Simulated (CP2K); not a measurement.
# Two attempts at BH2Br (SMILES BBr)

Aim: energy and forces of BH2Br at PM3.

The results are computed with CP2K 2026.2.

1 further run of the same task is left out (set aside as unsound or not needed).

## 1. The molecule

BH2Br: 4 atoms, total charge 0, spin state singlet. SMILES: `BBr`. One bond was lengthened or shortened from a relaxed shape.

Bond lengths: B1–Br2 1.702 Å, B1–H3 1.188 Å, B1–H4 1.188 Å. Angles: Br2–B1–H3 117.8°, Br2–B1–H4 117.8°, H3–B1–H4 124.3°.

## 2. First attempt

File job.inp:

```
&global
 project job
 run_type ENERGY_FORCE
 print_level MEDIUM
&end global

&force_eval
 method QUICKSTEP
 &dft
  &qs
   method PM3
   eps_default 1.0E-10
   &se
    &coulomb
     cutoff [angstrom] 50
     rc_range [angstrom] 0
    &end coulomb
    &exchange
     cutoff [angstrom] 50
     rc_range [angstrom] 0
    &end exchange
   &end se
  &end qs
  # cluster boundary conditions
  &poisson
   periodic NONE
   poisson_solver ANALYTIC
  &end poisson
  # self-consistent field
  &scf
   scf_guess ATOMIC
   eps_scf 1.0E-07
   max_scf 59
   added_mos 8
   &diagonalization
    algorithm STANDARD
   &end diagonalization
   &mixing
    method DIRECT_P_MIXING
    alpha 0.4
   &end mixing
  &end scf
  # extra output
  &print
   &moments
    periodic F
    reference COM
    max_moment 1
   &end moments
   &mo ON
    energies T
    occupation_numbers T
    ndigits 6
    &each
     qs_scf 0
    &end each
    add_last NUMERIC
   &end mo
   &hirshfeld OFF
   &end hirshfeld
  &end print
 &end dft
 # structure
 &subsys
  &cell
   abc 18.6 17.5 17.7
   periodic NONE
  &end cell
  &coord
   B     10.615650     8.247550     9.698350
   Br    10.565650     8.247550     9.698350
   H      7.984350     7.993650     9.099250
   H      8.946050     9.506350     8.001650
  &end coord
 &end subsys
 &print
  &forces ON
  &end forces
 &end print
&end force_eval
```

Started as:

```bash
$ OMP_NUM_THREADS=1 cp2k.psmp -i job.inp -o job.out
```

The log of the run:

```text
CP2K| version string:                                       CP2K version 2026.2
[...]
 GLOBAL| Method name                                                        CP2K
[...]
 GLOBAL| Run type                                                   ENERGY_FORCE
[...]
 *** WARNING in qs_environment.F:2210 :: More added MOs requested than     ***
 *** available. The full set of unoccupied MOs will be used. Use           ***
 *** 'ADDED_MOS -1' to always use all available MOs and to get rid of this ***
[...]
                             - Atoms:                                          4
[...]
                             - Spherical basis functions:                     10
[...]
 *** WARNING in particle_methods.F:720 :: The distance between the atoms 1 ***
 *** and 2 is only 0.050 angstrom and thus smaller than the threshold of   ***
 *** 0.500 angstrom                                                        ***
[...]
 Number of electrons:                                                         12
[...]
     1 P_Mix/Diag. 0.40E+00    0.0     0.87508483        27.7835910729  2.78E+01
[...]
    45 DIIS/Diag.  0.43E-07    0.0     0.00000008        25.4296669431 -1.95E-13
  *** SCF run converged in    45 steps ***
  Core-core repulsion energy [eV]:                           1505.80509420343833
  Core Hamiltonian energy [eV]:                              -521.68563499952438
  Two-electron integral energy [eV]:                         -584.28606134422330
  Electronic energy [eV]:                                    -813.82866567163603
  Total energy [eV]:                                          691.97642853180230
  Atomic reference energy [eV]:                               442.35914929469214
  Heat of formation [kcal/mol]:                             26158.40192241797558
[...]
 SE_DIPOLE| Moment [Debye]          0.98942621      -0.09629936       0.10239789
 SE_DIPOLE| Derivative [a.u.]       0.00000000       0.00000000       0.00000000
 ENERGY| Total FORCE_EVAL ( QS ) energy [hartree]             25.429666943053242
 FORCES| Atomic forces [hartree/bohr]
 FORCES|   Atom     x               y               z               |f|
 FORCES|      1  2.57176521E+02 -3.40024954E-04  2.17371016E-03   2.57176521E+02
 FORCES|      2 -2.57176544E+02  2.99026908E-04 -2.18301483E-03   2.57176544E+02
 FORCES|      3  3.41787025E-02  5.36434212E-02 -3.88694023E-02   7.45428117E-02
 FORCES|      4 -3.41549959E-02 -5.36024231E-02  3.88787070E-02   7.45072974E-02
 FORCES| Sum    -9.48963130E-14 -1.38777878E-17 -3.46944695E-17
 FORCES| Total atomic force                                       9.48963204E-14
[...]
```

Run time: 1.1 s. Hardware: 1 thread of Intel Xeon 6975P-C (Granite Rapids), shared host; peak memory 0.18 GiB.

## 3. Diagnosis

The program ended normally, but the settings are unsound, so its numbers aren't properties of the molecule.

What is wrong: two atoms lie on top of or far too near each other. As the program read them, the closest atoms are 0.05 Å apart, against 1.19 Å in the sound input.

## 4. The mended input

File job.inp:

```
&GLOBAL
  PROJECT job
  RUN_TYPE ENERGY_FORCE
  PRINT_LEVEL MEDIUM
&END

&FORCE_EVAL
  METHOD QS
  &DFT
    &QS
      METHOD PM3
      EPS_DEFAULT 1.0E-10
      &SE
        &COULOMB
          CUTOFF [angstrom] 50
          RC_RANGE [angstrom] 0
        &END
        &EXCHANGE
          CUTOFF [angstrom] 50
          RC_RANGE [angstrom] 0
        &END
      &END
    &END
    &POISSON
      PERIODIC NONE
      POISSON_SOLVER ANALYTIC
    &END
    &SCF
      SCF_GUESS ATOMIC
      EPS_SCF 1.0E-07
      MAX_SCF 100
      ADDED_MOS 8
      &DIAGONALIZATION
        ALGORITHM STANDARD
      &END
      &MIXING
        METHOD DIRECT_P_MIXING
        ALPHA 0.4
      &END
    &END
    &PRINT
      &MOMENTS
        PERIODIC F
        REFERENCE COM
        MAX_MOMENT 1
      &END
      &MO ON
        ENERGIES T
        OCCUPATION_NUMBERS T
        NDIGITS 6
        &EACH
          QS_SCF 0
        &END
        ADD_LAST NUMERIC
      &END
      &HIRSHFELD OFF
      &END
    &END
  &END
  &SUBSYS
    &CELL
      ABC 18.4 17.5 17.6
      PERIODIC NONE
    &END
    &COORD
      B      8.947844     8.635950     8.805032
      Br    10.409456     8.286387     9.603968
      H      7.990544     7.993650     9.093632
      H      8.952244     9.506350     7.996032
    &END
  &END
  &PRINT
    &FORCES ON
    &END
  &END
&END
```

Started as:

```bash
$ OMP_NUM_THREADS=1 cp2k.psmp -i job.inp > job.out 2>&1
```

The log of the run:

```text
CP2K| version string:                                       CP2K version 2026.2
[...]
 GLOBAL| Method name                                                        CP2K
[...]
 GLOBAL| Run type                                                   ENERGY_FORCE
[...]
 *** WARNING in qs_environment.F:2210 :: More added MOs requested than     ***
 *** available. The full set of unoccupied MOs will be used. Use           ***
 *** 'ADDED_MOS -1' to always use all available MOs and to get rid of this ***
[...]
                             - Atoms:                                          4
[...]
                             - Spherical basis functions:                     10
[...]
 Number of electrons:                                                         12
[...]
     1 P_Mix/Diag. 0.40E+00    0.0     0.58352465       -14.6582117761 -1.47E+01
[...]
    18 DIIS/Diag.  0.58E-07    0.0     0.00000006       -16.2445526922 -1.03E-13
  *** SCF run converged in    18 steps ***
  Core-core repulsion energy [eV]:                            282.29156670400033
  Core Hamiltonian energy [eV]:                              -737.72858509627008
  Two-electron integral energy [eV]:                           26.80051901273696
  Electronic energy [eV]:                                    -724.32832558990162
  Total energy [eV]:                                         -442.03675888590129
  Atomic reference energy [eV]:                               442.35914929469214
  Heat of formation [kcal/mol]:                                 7.43450003150163
[...]
 SE_DIPOLE| Moment [Debye]          1.78631965      -0.42695940       0.97685512
 SE_DIPOLE| Derivative [a.u.]       0.00000000       0.00000000       0.00000000
 ENERGY| Total FORCE_EVAL ( QS ) energy [hartree]            -16.244552692214434
 FORCES| Atomic forces [hartree/bohr]
 FORCES|   Atom     x               y               z               |f|
 FORCES|      1 -4.91150584E-02  1.17333693E-02 -2.68068088E-02   5.71713732E-02
 FORCES|      2  6.11431588E-02 -1.46259815E-02  3.34153742E-02   7.11968570E-02
 FORCES|      3 -5.33795205E-03  2.49884786E-03 -4.06575184E-03   7.16018929E-03
 FORCES|      4 -6.69014839E-03  3.93764346E-04 -2.54281362E-03   7.16791720E-03
 FORCES| Sum    -8.32667268E-17  5.55111512E-17 -8.67361738E-17
 FORCES| Total atomic force                                       1.32431112E-16
[...]
```

Wall time 1.1 s (1 thread of Intel Xeon 6975P-C (Granite Rapids), shared host); peak memory 0.18 GiB.

## 5. What came out

Level: PM3.

| quantity | value |
| --- | --- |
| total energy | -16.24455 Eh |
| dipole moment | 2.08 D |
| HOMO energy | -11.48 eV |
| LUMO energy | -0.22 eV |
| HOMO–LUMO gap | 11.26 eV |
| heat of formation at this unrelaxed shape | 7.4 kcal/mol |
| largest force on an atom | 3.661 eV/Å |

In words: The first attempt's energy was +1134.013 eV off this one.
